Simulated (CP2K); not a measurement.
# GFN2-xTB run of HfHCl3O (SMILES Cl[Hf](Cl)(Cl)O)

Aim: the energy change on altering one bond length of HfHCl3O at GFN2-xTB, from 2 runs. 

The calculation is run with CP2K 2026.2.

3 further runs of the same task are left out: 3 that didn't finish. Runs told in other sessions of the task aren't counted.

## (1) Starting point

The species is HfHCl3O (6 atoms), meant as a singlet with charge 0. As SMILES, `Cl[Hf](Cl)(Cl)O`. The coordinates come from a PBE0-D4/def2-TZVP relaxation.

Bond lengths: Cl1–Hf2 2.337 Å, Hf2–Cl3 2.337 Å, Hf2–Cl4 2.337 Å, Hf2–O5 1.881 Å, O5–H6 0.953 Å. Angles: Cl1–Hf2–Cl3 109.7°, Cl1–Hf2–Cl4 109.7°, Cl1–Hf2–O5 109.2°, Cl3–Hf2–Cl4 109.7°, Cl3–Hf2–O5 109.2°, Cl4–Hf2–O5 109.2°, Hf2–O5–H6 179.9°.

## (2) The energy at GFN2-xTB

qs.inp

```
&GLOBAL
  PROJECT_NAME qs
  RUN_TYPE ENERGY
  PRINT_LEVEL MEDIUM
&END GLOBAL
&FORCE_EVAL
  METHOD Quickstep
  &DFT
    CHARGE 0
    MULTIPLICITY 1
    &QS
      METHOD XTB
      EPS_DEFAULT 1.0E-10
      &XTB
        GFN_TYPE TBLITE
        &TBLITE
          METHOD GFN2
        &END TBLITE
        CHECK_ATOMIC_CHARGES F
      &END XTB
    &END QS
    &POISSON
      PERIODIC NONE
      POISSON_SOLVER ANALYTIC
    &END POISSON
    &SCF
      SCF_GUESS ATOMIC
      EPS_SCF 1.0E-06
      MAX_SCF 150
      ADDED_MOS 2
      &DIAGONALIZATION
        ALGORITHM STANDARD
      &END DIAGONALIZATION
      &MIXING
        METHOD DIRECT_P_MIXING
        ALPHA 0.4
      &END MIXING
      &SMEAR ON
        METHOD FERMI_DIRAC
        ELECTRONIC_TEMPERATURE [K] 300
      &END SMEAR
    &END SCF
    &PRINT
      &MOMENTS
        PERIODIC F
        REFERENCE COM
        MAX_MOMENT 1
      &END MOMENTS
      &MO ON
        ENERGIES T
        OCCUPATION_NUMBERS T
        NDIGITS 6
        &EACH
          QS_SCF 0
        &END EACH
        ADD_LAST NUMERIC
      &END MO
      &HIRSHFELD OFF
      &END HIRSHFELD
    &END PRINT
  &END DFT
  &SUBSYS
    &CELL
      ABC [angstrom] 19.4 20.1 19.5
      PERIODIC NONE
    &END CELL
    &COORD
      Cl     0.876760    -0.101050    -2.336560
      Hf    -0.022850    -0.350510    -0.194310
      Cl    -2.262380    -0.999350    -0.349730
      Cl     1.185990    -1.965090     0.985740
      O      0.084060     1.291990     0.717110
      H      0.138420     2.124020     1.177740
    &END COORD
    &TOPOLOGY
      &CENTER_COORDINATES
      &END CENTER_COORDINATES
    &END TOPOLOGY
  &END SUBSYS
&END FORCE_EVAL
```

The run is started by

```sh
OMP_NUM_THREADS=1 cp2k.psmp -i qs.inp > qs.out 2>&1
```

Output:

```text
CP2K| version string:                                       CP2K version 2026.2
[...]
 GLOBAL| Method name                                                        CP2K
[...]
 GLOBAL| Run type                                                         ENERGY
[...]
                             - Atoms:                                          6
[...]
                             - Spherical basis functions:                     41
[...]
 Number of electrons:                                                         32
[...]
  *** SCF run converged in    70 steps ***
[...]
  Fermi energy:                                                -0.42230873267780
[...]
 TB_DIPOLE| Moment [Debye]          0.11485440       1.76034857       0.97508446
 TB_DIPOLE| Derivative [a.u.]       0.00000000       0.00000000       0.00000000
[...]
 ENERGY| Total FORCE_EVAL ( QS ) energy [hartree]            -19.793159958404498
[...]
```

Wall time 0.36 s (1 thread of Arm Neoverse V1, shared host).

## (3) The distorted shape at the same level

job.inp

```
&GLOBAL
  PROJECT job
  RUN_TYPE ENERGY
  PRINT_LEVEL MEDIUM
&END GLOBAL

&FORCE_EVAL
  METHOD QS
  &DFT
    &QS
      METHOD XTB
      EPS_DEFAULT 1.0E-10
      &XTB
        GFN_TYPE TBLITE
        &TBLITE
          METHOD GFN2
        &END TBLITE
        CHECK_ATOMIC_CHARGES F
      &END XTB
    &END QS
    &POISSON
      PERIODIC NONE
      POISSON_SOLVER ANALYTIC
    &END POISSON
    &SCF
      SCF_GUESS ATOMIC
      EPS_SCF 1.0E-06
      MAX_SCF 150
      ADDED_MOS 2
      &DIAGONALIZATION
        ALGORITHM STANDARD
      &END DIAGONALIZATION
      &MIXING
        METHOD DIRECT_P_MIXING
        ALPHA 0.4
      &END MIXING
      &SMEAR ON
        METHOD FERMI_DIRAC
        ELECTRONIC_TEMPERATURE [K] 300
      &END SMEAR
    &END SCF
    &PRINT
      &MOMENTS
        PERIODIC F
        REFERENCE COM
        MAX_MOMENT 1
      &END MOMENTS
      &MO ON
        ENERGIES T
        OCCUPATION_NUMBERS T
        NDIGITS 6
        &EACH
          QS_SCF 0
        &END EACH
        ADD_LAST NUMERIC
      &END MO
      &HIRSHFELD OFF
      &END HIRSHFELD
    &END PRINT
  &END DFT
  &SUBSYS
    &CELL
      ABC 19.4 20.1 19.8
      PERIODIC NONE
    &END CELL
    &COORD
      Cl     1.011720    -0.063626    -2.657942
      Hf    -0.022850    -0.350510    -0.194310
      Cl    -2.262380    -0.999350    -0.349730
      Cl     1.185990    -1.965090     0.985740
      O      0.084060     1.291990     0.717110
      H      0.138420     2.124020     1.177740
    &END COORD
    &TOPOLOGY
      &CENTER_COORDINATES
      &END CENTER_COORDINATES
    &END TOPOLOGY
  &END SUBSYS
&END FORCE_EVAL
```

The run is started by

```sh
OMP_NUM_THREADS=1 cp2k.psmp -i job.inp -o job.out
```

Output:

```text
CP2K| version string:                                       CP2K version 2026.2
[...]
 GLOBAL| Method name                                                        CP2K
[...]
 GLOBAL| Run type                                                         ENERGY
[...]
                             - Atoms:                                          6
[...]
                             - Spherical basis functions:                     41
[...]
 Number of electrons:                                                         32
[...]
  *** SCF run converged in    93 steps ***
[...]
  Fermi energy:                                                -0.42002931398141
[...]
 TB_DIPOLE| Moment [Debye]         -0.38424577       1.48754712       2.06640928
 TB_DIPOLE| Derivative [a.u.]       0.00000000       0.00000000       0.00000000
[...]
 ENERGY| Total FORCE_EVAL ( QS ) energy [hartree]            -19.763531447978774
[...]
```

It took 0.4 s on 1 thread of Arm Neoverse V1, shared host.

## (4) Results

Level: GFN2-xTB.

| quantity | value |
| --- | --- |
| first shape: total energy | -19.79316 Eh |
| first shape: dipole moment (from atomic charges alone) | 2.02 D |
| first shape: HOMO energy | -12.34 eV |
| first shape: LUMO energy | -10.64 eV |
| first shape: HOMO–LUMO gap | 1.70 eV |
| first shape: dispersion energy | -12.22 kJ/mol |
| distorted shape: total energy | -19.76353 Eh |
| distorted shape: dipole moment (from atomic charges alone) | 2.57 D |
| distorted shape: HOMO energy | -11.94 eV |
| distorted shape: LUMO energy | -10.92 eV |
| distorted shape: HOMO–LUMO gap | 1.02 eV |
| distorted shape: dispersion energy | -11.55 kJ/mol |
| energy change with the Cl1–Hf2 bond stretched from 2.337 to 2.687 Å | 0.806 eV |

**Reading.** With the Cl1–Hf2 bond stretched from 2.337 to 2.687 Å the energy rises by 0.81 eV (18.6 kcal/mol). The first shape isn't relaxed at this level, so the change isn't measured from a minimum. The dipole (first shape) comes from point charges on the atoms alone, without atomic dipoles, so it is partial. The dipole (distorted shape) comes from point charges on the atoms alone, without atomic dipoles, so it is partial.
